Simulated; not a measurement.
A first try at a single point in a Gaussian basis of B₂ClH₃OS, SMILES BSB(O)Cl, using the Python package of the program (0.2.0).

Notebook, run cell by cell (the value of a cell's last expression is shown):

```python
from pathlib import Path

import dft as az
```

```python
BASIS_SET = 'cc-pVDZ'
XC = 'pbe0'
CHARGE = 0.5
```

```python
system = (
    az.Crystal.molecule()
    .atom('B', [-0.6687, -0.0274, 1.4384])
    .atom('S', [-0.28, 1.4914, 0.3452])
    .atom('B', [0.6113, 0.416, -0.9055])
    .atom('O', [0.0095, -0.1414, -2.0392])
    .atom('Cl', [2.4513, 0.0979, -0.6988])
    .atom('H', [0.0116, -0.3027, 2.2918])
    .atom('H', [-1.6914, -0.5763, 1.2362])
    .atom('H', [-0.3515, -1.0146, -1.7239])
)
```

```python
calculation = system.calculation()
calculation = calculation.basis(gaussian=BASIS_SET)
calculation = calculation.functional(XC)
calculation = calculation.charge(CHARGE)
calculation = calculation.orbitals()
out = calculation.run(threads=1, backend='cpu', runs_dir='runs')
summary = out.report
```

    Traceback (most recent call last):
      File "<cell 4>", line 6, in <module>
        out = calculation.run(threads=1, backend='cpu', runs_dir='runs')
      ...
    dft.RefusalError: invalid value for `total_charge`: a molecule in open space takes a whole number

What is wrong, and how is it mended?

The fault: a molecule's charge must be whole. Mended:

```diff
--- before
+++ after
@@
 XC = 'pbe0'
-CHARGE = 0.5
 
@@
 calculation = calculation.functional(XC)
-calculation = calculation.charge(CHARGE)
 calculation = calculation.orbitals()
```

The cells in order, each with its output:

(earlier cells as before)

**Cell 2**
```python
BASIS_SET = 'cc-pVDZ'
XC = 'pbe0'
```

**Cell 3**
```python
system = (
    az.Crystal.molecule()
    .atom('B', [-0.6687, -0.0274, 1.4384])
    .atom('S', [-0.28, 1.4914, 0.3452])
    .atom('B', [0.6113, 0.416, -0.9055])
    .atom('O', [0.0095, -0.1414, -2.0392])
    .atom('Cl', [2.4513, 0.0979, -0.6988])
    .atom('H', [0.0116, -0.3027, 2.2918])
    .atom('H', [-1.6914, -0.5763, 1.2362])
    .atom('H', [-0.3515, -1.0146, -1.7239])
)
```

**Cell 4**
```python
calculation = system.calculation()
calculation = calculation.basis(gaussian=BASIS_SET)
calculation = calculation.functional(XC)
calculation = calculation.orbitals()
out = calculation.run(threads=1, backend='cpu', runs_dir='runs')
summary = out.report
```

**Cell 5**
```python
sorted(key for key in summary if key.endswith('_ev'))
```
Output:
```text
['free_energy_ev', 'reference_energy_ev']
```

**Cell 6**
```python
summary['positions_ang']
```
Output:
```text
[[-0.6687, -0.0274, 1.4384], [-0.28, 1.4914, 0.3452], [0.6113, 0.416, -0.9055],
 [0.0095, -0.1414, -2.0392], [2.4513, 0.0979, -0.6988], [0.0116, -0.3027, 2.2918],
 [-1.6914, -0.5763, 1.2362], [-0.3515, -1.0146, -1.7239]]
```

**Cell 7**
```python
type(out).__name__, type(summary).__name__
```
Output:
```text
('RunOutcome', 'dict')
```

**Cell 8**
```python
print('reference energy %16.6f eV' % summary['reference_energy_ev'])
print('total energy     %16.6f eV' % summary['free_energy_ev'])
print('occupied (up, down):', summary['n_occupied'], ' virtual:', summary['n_virtual'], ' frozen:', summary['n_frozen'])
```
Output:
```text
reference energy    -26796.656141 eV
total energy        -26796.656141 eV
occupied (up, down): [27, 27]  virtual: [66, 66]  frozen: 0
```

**Cell 9**
```python
field = summary['mean_field']
print('<S^2> =', round(abs(field['state']['spin_squared']), 4), ' relativity:', field['relativity'])
print('passes:', field['passes'])
if 'symmetry' in field:
    print('occupied orbitals by irrep:', field['symmetry']['occupied'])
```
Output:
```text
<S^2> = 0.0  relativity: none
passes: {'evaluations': 15, 'products': 13}
occupied orbitals by irrep: [{'A': 27}, {'A': 27}]
```

**Cell 10**
```python
lines = Path(summary['orbitals_path']).read_text().splitlines()
field_of = lambda key: [line.split('=')[1].strip() for line in lines if line.startswith(key)]
orbitals = [(27.211386 * float(e), s, float(n)) for e, s, n in zip(field_of('Ene='), field_of('Spin='), field_of('Occup='))]
homo = max(e for e, _, n in orbitals if n > 0.5)
lumo = min(e for e, _, n in orbitals if n < 0.5)
print(f'HOMO {homo:.3f} eV, LUMO {lumo:.3f} eV, gap {lumo - homo:.3f} eV')
```
Output:
```text
HOMO -7.062 eV, LUMO -3.001 eV, gap 4.061 eV
```

Total energies depend on the basis set; only differences at equal settings carry meaning. The geometry is a force-field or estimated start, not a minimum of this method, and the basis set is short of its limit. Levels such as HOMO and LUMO are orbital energies: with these approximate functionals they aren't the ionisation energy and electron affinity, and their gap isn't the fundamental gap. Timing: 1.5 s on 1 thread of AMD EPYC 9B45 (Zen 5), on a shared host, peak memory 0.25 GiB.

(Lines on the test bed's own set-up are left out of the output.)
